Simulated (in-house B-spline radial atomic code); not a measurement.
**Mc¹⁶⁺: excited configurations**

How much energy does it take to promote electrons of Mc¹⁶⁺ to other shells? Each configuration is solved by itself and compared with the reference.

Program: in-house B-spline radial atomic code version 1. Level of theory: Dirac-Hartree-Fock, average of configuration, Fermi nucleus, basis-set limit. These are calculated values, not measurements, unless marked.

## 1. Starting point

* element: moscovium (Z = 115)
* charge: +16
* electrons: 99
* configuration: [Rn] 5f13
* Hamiltonian: Dirac-Coulomb
* nucleus: Fermi, rms radius 6.104 fm

Outer shells as boxes (Hund's rule):

[Rn] 5f13
```
[Rn] core
5f [↑↓][↑↓][↑↓][↑↓][↑↓][↑↓][↑ ]
```

The boxes draw the filling by Hund's rule, which heavy ions in jj coupling don't follow; these runs average over all states of the configuration.

The configuration is taken from the isoelectronic series, and need not be the lowest at this charge.

Settings, as recorded:

```ini
Z = 115
electrons = 99.0
configuration = [Rn] 5f13
hamiltonian = dirac
method = hf
spin_polarised = False
nucleus = fermi
rms_radius = 6.103572572549927
mass_number = 290
atomic_mass = 290.196235
speed_of_light = 137.035999084
```

This reference run was done before. Its total energy is -50872.819015 hartree, and its levels are (the highest eight at most):

```tsv
orbital	occupation	energy (eV)	<r> (bohr)
5p3/2	4	-851.07	0.5196
5d3/2	4	-670.60	0.5454
5d5/2	6	-633.14	0.5688
6s1/2	2	-468.79	0.8367
6p1/2	2	-416.83	0.8694
5f5/2	5.57143	-414.93	0.6275
5f7/2	7.42857	-406.40	0.6403
6p3/2	4	-343.74	1.025
```

## 2. [Xe] 4f14 5d9 5f13 6s2 6p6 6d1

Settings: those of step 1 with these lines changed.

```diff
@@ -2,3 +2,3 @@
 electrons = 99.0
-configuration = [Rn] 5f13
+configuration = [Xe] 4f14 5d9 5f13 6s2 6p6 6d1
 hamiltonian = dirac
```

The program writes no log. Results of the run, from its result record (rounded, main fields):

```text
{
  "status": "converged",
  "iterations": 9,
  "energy [hartree]": {"total": -50859.369485, "kinetic": 74926.2374834, "nuclear": -141884.243288, "coulomb": 16795.3602981, "exact_exchange": -696.72397873},
  "breit [hartree]": {"gaunt": 98.67717, "retardation": -9.870905, "frequency_dependence": -2.866707},
  "qed [hartree]": {"uehling": -38.02102, "wichmann_kroll": 2.432805},
  "recoil [hartree]": 0.04437068,
  "orbitals [hartree, bohr; first row names the columns]": [
    ["name", "occ", "eps", "<r>"],
    ["1s1/2", 2.0, -7619.3741, 0.0093174],
    ["2s1/2", 2.0, -1587.2988, 0.038162],
    ["2p1/2", 2.0, -1548.4561, 0.029335],
    ["2p3/2", 4.0, -1083.3997, 0.043262],
    ["3s1/2", 2.0, -440.7842, 0.10165],
    ["3p1/2", 2.0, -421.49022, 0.093678],
    ["3p3/2", 4.0, -307.74679, 0.11841],
    ["3d3/2", 4.0, -277.38373, 0.1009],
    ["3d5/2", 6.0, -258.74932, 0.10751],
    ["4s1/2", 2.0, -137.99657, 0.21826],
    ["4p1/2", 2.0, -128.37359, 0.21349],
    ["4p3/2", 4.0, -95.372647, 0.25737],
    ["4d3/2", 4.0, -80.342691, 0.24887],
    ["4d5/2", 6.0, -75.150295, 0.26044],
    ["5s1/2", 2.0, -45.83456, 0.43065],
    ["5p1/2", 2.0, -41.348776, 0.43627],
    ["5p3/2", 4.0, -31.669063, 0.51797],
    ["4f5/2", 6.0, -55.541747, 0.23935],
    ["4f7/2", 8.0, -54.018179, 0.24469],
    ["5d3/2", 3.6, -25.076797, 0.54268],
    ["5d5/2", 5.4, -23.688583, 0.56557],
    ["5f5/2", 5.5714, -15.603876, 0.62203],
    ["5f7/2", 7.4286, -15.283559, 0.63437],
    ["6s1/2", 2.0, -17.490054, 0.83162],
    ["6p1/2", 2.0, -15.571461, 0.86361],
    ["6p3/2", 4.0, -12.833716, 1.0164],
    ["6d3/2", 0.4, -10.432868, 1.1263],
    ["6d5/2", 0.6, -10.11737, 1.1673]
  ],
  "sum_r [bohr^k]": {"-1": 1234.957, "1": 35.68295, "2": 22.80225},
  "energy_minus_base [hartree]": 13.4495296
}
```

Wall time 1.8 s (1 thread, shared host).

energy_minus_base is the energy less that of the reference run.

## 3. [Xe] 4f13 5d10 5f13 6s2 6p6 8g1

Settings: those of step 2 with these lines changed.

```diff
@@ -2,3 +2,3 @@
 electrons = 99.0
-configuration = [Xe] 4f14 5d9 5f13 6s2 6p6 6d1
+configuration = [Xe] 4f13 5d10 5f13 6s2 6p6 8g1
 hamiltonian = dirac
```

Result record:

```text
{
  "status": "converged",
  "iterations": 13,
  "energy [hartree]": {"total": -50822.1230406, "kinetic": 74897.4348574, "nuclear": -141691.442207, "coulomb": 16665.6198809, "exact_exchange": -693.735571468},
  "breit [hartree]": {"gaunt": 98.67997, "retardation": -9.874967, "frequency_dependence": -2.869006},
  "qed [hartree]": {"uehling": -38.02571, "wichmann_kroll": 2.433106},
  "recoil [hartree]": 0.04436222,
  "orbitals [hartree, bohr; first row names the columns]": [
    ["name", "occ", "eps", "<r>"],
    ["1s1/2", 2.0, -7621.0911, 0.0093174],
    ["2s1/2", 2.0, -1589.1185, 0.038164],
    ["2p1/2", 2.0, -1550.2464, 0.029336],
    ["2p3/2", 4.0, -1085.2412, 0.043265],
    ["3s1/2", 2.0, -442.73429, 0.10164],
    ["3p1/2", 2.0, -423.4297, 0.093673],
    ["3p3/2", 4.0, -309.66994, 0.11838],
    ["3d3/2", 4.0, -279.3051, 0.10087],
    ["3d5/2", 6.0, -260.67177, 0.10747],
    ["4s1/2", 2.0, -139.60236, 0.21786],
    ["4p1/2", 2.0, -129.9854, 0.21305],
    ["4p3/2", 4.0, -96.7961, 0.25664],
    ["4d3/2", 4.0, -81.779485, 0.24774],
    ["4d5/2", 6.0, -76.543918, 0.25916],
    ["5s1/2", 2.0, -46.786015, 0.42883],
    ["5p1/2", 2.0, -42.308819, 0.43425],
    ["5p3/2", 4.0, -32.508305, 0.51519],
    ["4f5/2", 5.5714, -54.436325, 0.2295],
    ["4f7/2", 7.4286, -52.938341, 0.23497],
    ["5d3/2", 4.0, -25.836316, 0.53914],
    ["5d5/2", 6.0, -24.420736, 0.5619],
    ["5f5/2", 5.5714, -19.013825, 0.62243],
    ["5f7/2", 7.4286, -18.640733, 0.63442],
    ["6s1/2", 2.0, -18.059395, 0.82549],
    ["6p1/2", 2.0, -16.11699, 0.85613],
    ["6p3/2", 4.0, -13.318431, 1.0064],
    ["8g7/2", 0.44444, -2.6921636, 4.1221],
    ["8g9/2", 0.55556, -2.6881962, 4.129]
  ],
  "sum_r [bohr^k]": {"-1": 1233.281, "1": 38.70807, "2": 40.60622},
  "energy_minus_base [hartree]": 50.695974
}
```

Wall time 2.1 s (1 thread, shared host).

Radial density 4πr²n(r) and radial functions P(r) = rR(r):

```tsv
r (bohr)	4πr²n	4f7/2	5f7/2	8g9/2
0.00152	126.2	0.0000	0.0000	0.0000
0.00246	174.5	0.0000	0.0000	0.0000
0.00399	211.0	0.0000	0.0000	0.0000
0.00646	212.0	0.0003	0.0001	0.0000
0.0105	183.2	0.0016	0.0004	0.0000
0.0169	189.3	0.0085	0.0020	0.0000
0.0274	233.5	0.0431	0.0098	0.0001
0.0444	202.2	0.1863	0.0417	0.0007
0.0720	227.1	0.6390	0.1373	0.0049
0.117	194.6	1.5562	0.2912	0.0256
0.189	184.0	2.2721	0.2025	0.0949
0.306	102.3	1.5347	-0.5967	0.2337
0.495	79.90	0.1139	-1.4405	0.3224
0.801	35.60	-0.2364	-1.0311	0.0846
1.30	5.181	-0.0607	-0.2288	-0.3806
2.10	0.07596	-0.0026	-0.0096	0.1870
3.40	0.0005707	0.0000	0.0000	-0.0206
5.51	0.2351	0.0000	0.0000	-0.4859
8.92	0.0001451	0.0000	0.0000	-0.0121
14.5	2.995e-10	0.0000	0.0000	0.0000
```

On the record's full grid the radial density has clear maxima near r = 0.0051, 0.027, 0.092, 0.19, 2.7, 4.3 bohr.

## 4. Configuration [Xe] 4f14 5d10 5f13 6s2 6p5 6g1

Settings: those of step 3 with these lines changed.

```diff
@@ -2,3 +2,3 @@
 electrons = 99.0
-configuration = [Xe] 4f13 5d10 5f13 6s2 6p6 8g1
+configuration = [Xe] 4f14 5d10 5f13 6s2 6p5 6g1
 hamiltonian = dirac
```

Result record:

```text
{
  "status": "converged",
  "iterations": 10,
  "energy [hartree]": {"total": -50864.3040379, "kinetic": 74926.2344643, "nuclear": -141902.131947, "coulomb": 16809.7752988, "exact_exchange": -698.181854332},
  "breit [hartree]": {"gaunt": 98.66828, "retardation": -9.870168, "frequency_dependence": -2.864995},
  "qed [hartree]": {"uehling": -38.01802, "wichmann_kroll": 2.432582},
  "recoil [hartree]": 0.04435881,
  "orbitals [hartree, bohr; first row names the columns]": [
    ["name", "occ", "eps", "<r>"],
    ["1s1/2", 2.0, -7619.1868, 0.0093173],
    ["2s1/2", 2.0, -1587.0721, 0.038162],
    ["2p1/2", 2.0, -1548.2335, 0.029335],
    ["2p3/2", 4.0, -1083.1713, 0.043262],
    ["3s1/2", 2.0, -440.56779, 0.10165],
    ["3p1/2", 2.0, -421.27092, 0.093681],
    ["3p3/2", 4.0, -307.53216, 0.11842],
    ["3d3/2", 4.0, -277.16936, 0.1009],
    ["3d5/2", 6.0, -258.53602, 0.10751],
    ["4s1/2", 2.0, -137.79535, 0.21828],
    ["4p1/2", 2.0, -128.173, 0.21351],
    ["4p3/2", 4.0, -95.175654, 0.25743],
    ["4d3/2", 4.0, -80.155074, 0.24867],
    ["4d5/2", 6.0, -74.964261, 0.26021],
    ["5s1/2", 2.0, -45.7146, 0.43146],
    ["5p1/2", 2.0, -41.249333, 0.43763],
    ["5p3/2", 4.0, -31.629294, 0.52023],
    ["4f5/2", 6.0, -55.348069, 0.23944],
    ["4f7/2", 8.0, -53.825058, 0.24479],
    ["5d3/2", 4.0, -25.000168, 0.54477],
    ["5d5/2", 6.0, -23.624831, 0.56812],
    ["5f5/2", 5.5714, -15.599349, 0.62571],
    ["5f7/2", 7.4286, -15.287359, 0.63837],
    ["6s1/2", 2.0, -17.474745, 0.83299],
    ["6p1/2", 1.6667, -15.60671, 0.86526],
    ["6p3/2", 3.3333, -12.89617, 1.0176],
    ["6g7/2", 0.44444, -4.9961094, 1.9014],
    ["6g9/2", 0.55556, -4.985709, 1.9063]
  ],
  "sum_r [bohr^k]": {"-1": 1235.112, "1": 36.12297, "2": 24.95289},
  "energy_minus_base [hartree]": 8.51497668
}
```

Run time: 2.2 s. Hardware: 1 thread, shared host.

## 5. [Xe] 4f14 5d9 5f13 6s2 6p6 7g1

Settings: those of step 4 with these lines changed.

```diff
@@ -2,3 +2,3 @@
 electrons = 99.0
-configuration = [Xe] 4f14 5d10 5f13 6s2 6p5 6g1
+configuration = [Xe] 4f14 5d9 5f13 6s2 6p6 7g1
 hamiltonian = dirac
```

Result record:

```text
{
  "status": "converged",
  "iterations": 9,
  "energy [hartree]": {"total": -50852.7272237, "kinetic": 74919.9223714, "nuclear": -141827.053163, "coulomb": 16750.6628536, "exact_exchange": -696.259285905},
  "breit [hartree]": {"gaunt": 98.66939, "retardation": -9.869532, "frequency_dependence": -2.866839},
  "qed [hartree]": {"uehling": -38.02175, "wichmann_kroll": 2.432852},
  "recoil [hartree]": 0.04437087,
  "orbitals [hartree, bohr; first row names the columns]": [
    ["name", "occ", "eps", "<r>"],
    ["1s1/2", 2.0, -7619.8775, 0.0093174],
    ["2s1/2", 2.0, -1587.8018, 0.038162],
    ["2p1/2", 2.0, -1548.9601, 0.029335],
    ["2p3/2", 4.0, -1083.9009, 0.043262],
    ["3s1/2", 2.0, -441.26734, 0.10164],
    ["3p1/2", 2.0, -421.97537, 0.093676],
    ["3p3/2", 4.0, -308.2258, 0.11841],
    ["3d3/2", 4.0, -277.86655, 0.10089],
    ["3d5/2", 6.0, -259.23045, 0.10751],
    ["4s1/2", 2.0, -138.45776, 0.21825],
    ["4p1/2", 2.0, -128.83484, 0.21348],
    ["4p3/2", 4.0, -95.82976, 0.25735],
    ["4d3/2", 4.0, -80.799253, 0.24885],
    ["4d5/2", 6.0, -75.605762, 0.26042],
    ["5s1/2", 2.0, -46.274817, 0.4306],
    ["5p1/2", 2.0, -41.787392, 0.43623],
    ["5p3/2", 4.0, -32.105268, 0.51786],
    ["4f5/2", 6.0, -56.001555, 0.23932],
    ["4f7/2", 8.0, -54.477436, 0.24466],
    ["5d3/2", 3.6, -25.509683, 0.54249],
    ["5d5/2", 5.4, -24.120282, 0.5653],
    ["5f5/2", 5.5714, -16.033641, 0.6207],
    ["5f7/2", 7.4286, -15.712639, 0.63294],
    ["6s1/2", 2.0, -17.885553, 0.82884],
    ["6p1/2", 2.0, -15.949906, 0.85989],
    ["6p3/2", 4.0, -13.174255, 1.0103],
    ["7g7/2", 0.44444, -3.5917922, 2.9271],
    ["7g9/2", 0.55556, -3.585989, 2.9324]
  ],
  "sum_r [bohr^k]": {"-1": 1234.46, "1": 37.40303, "2": 31.03651},
  "energy_minus_base [hartree]": 20.0917908
}
```

Wall time 1.7 s (1 thread, shared host).

## 6. Run with [Xe] 4f14 5d9 5f13 6s2 6p6 10d1

Settings: those of step 5 with these lines changed.

```diff
@@ -2,3 +2,3 @@
 electrons = 99.0
-configuration = [Xe] 4f14 5d9 5f13 6s2 6p6 7g1
+configuration = [Xe] 4f14 5d9 5f13 6s2 6p6 10d1
 hamiltonian = dirac
```

Result record:

```text
{
  "status": "converged",
  "iterations": 9,
  "energy [hartree]": {"total": -50851.4390468, "kinetic": 74918.8405598, "nuclear": -141805.557514, "coulomb": 16731.503414, "exact_exchange": -696.225506543},
  "breit [hartree]": {"gaunt": 98.67192, "retardation": -9.869897, "frequency_dependence": -2.866899},
  "qed [hartree]": {"uehling": -38.02183, "wichmann_kroll": 2.432857},
  "recoil [hartree]": 0.04436916,
  "orbitals [hartree, bohr; first row names the columns]": [
    ["name", "occ", "eps", "<r>"],
    ["1s1/2", 2.0, -7620.0651, 0.0093174],
    ["2s1/2", 2.0, -1587.9916, 0.038162],
    ["2p1/2", 2.0, -1549.1492, 0.029335],
    ["2p3/2", 4.0, -1084.0912, 0.043262],
    ["3s1/2", 2.0, -441.46276, 0.10165],
    ["3p1/2", 2.0, -422.17012, 0.093677],
    ["3p3/2", 4.0, -308.42264, 0.11841],
    ["3d3/2", 4.0, -278.06194, 0.10089],
    ["3d5/2", 6.0, -259.42642, 0.10751],
    ["4s1/2", 2.0, -138.6607, 0.21825],
    ["4p1/2", 2.0, -129.03745, 0.21348],
    ["4p3/2", 4.0, -96.033273, 0.25735],
    ["4d3/2", 4.0, -81.002249, 0.24886],
    ["4d5/2", 6.0, -75.808926, 0.26042],
    ["5s1/2", 2.0, -46.475822, 0.43055],
    ["5p1/2", 2.0, -41.987888, 0.43617],
    ["5p3/2", 4.0, -32.301656, 0.51774],
    ["4f5/2", 6.0, -56.203633, 0.23932],
    ["4f7/2", 8.0, -54.67965, 0.24466],
    ["5d3/2", 3.6, -25.704445, 0.54231],
    ["5d5/2", 5.4, -24.313929, 0.5651],
    ["5f5/2", 5.5714, -16.223791, 0.62028],
    ["5f7/2", 7.4286, -15.902253, 0.63248],
    ["6s1/2", 2.0, -18.067457, 0.82828],
    ["6p1/2", 2.0, -16.130075, 0.85918],
    ["6p3/2", 4.0, -13.347587, 1.0091],
    ["10d3/2", 0.4, -2.3188648, 5.3616],
    ["10d5/2", 0.6, -2.286658, 5.439]
  ],
  "sum_r [bohr^k]": {"-1": 1234.273, "1": 39.86563, "2": 53.76564},
  "energy_minus_base [hartree]": 21.3799678
}
```

Wall time 2.5 s (1 thread, shared host).

## 7. The excitation energies

| net move | configuration | energy above the reference (eV) | largest <r> (bohr) |
| --- | --- | --- | --- |
| 6p → 6g | [Xe] 4f14 5d10 5f13 6s2 6p5 6g1 | 231.70 | 1.91 |
| 5d → 6d | [Xe] 4f14 5d9 5f13 6s2 6p6 6d1 | 365.98 | 1.17 |
| 5d → 7g | [Xe] 4f14 5d9 5f13 6s2 6p6 7g1 | 546.73 | 2.93 |
| 5d → 10d | [Xe] 4f14 5d9 5f13 6s2 6p6 10d1 | 581.78 | 5.44 |
| 4f → 8g | [Xe] 4f13 5d10 5f13 6s2 6p6 8g1 | 1379.51 | 4.13 |

Quantum defects of the promoted electron, δ = n − ζ/√(−2ε) with ζ = 17 and ε its orbital energy in hartree:

| promotion | δ |
| --- | --- |
| 5d → 7g | 0.654 |
| 5d → 10d | 2.073 |
| 4f → 8g | 0.671 |

**Reading.** At the bottom stands 6p → 6g (231.70 eV), at the top 4f → 8g (1379.51 eV). Koopmans' estimate of the ionisation threshold is 343.74 eV; 4 configurations exceed it by over 2 % and could autoionise. Two partly filled shells share a symmetry and can mix in the average, which may lower the energy, for: 5d → 6d; 5d → 10d; 4f → 8g. These are averages over configurations, without correlation, not spectroscopic levels.
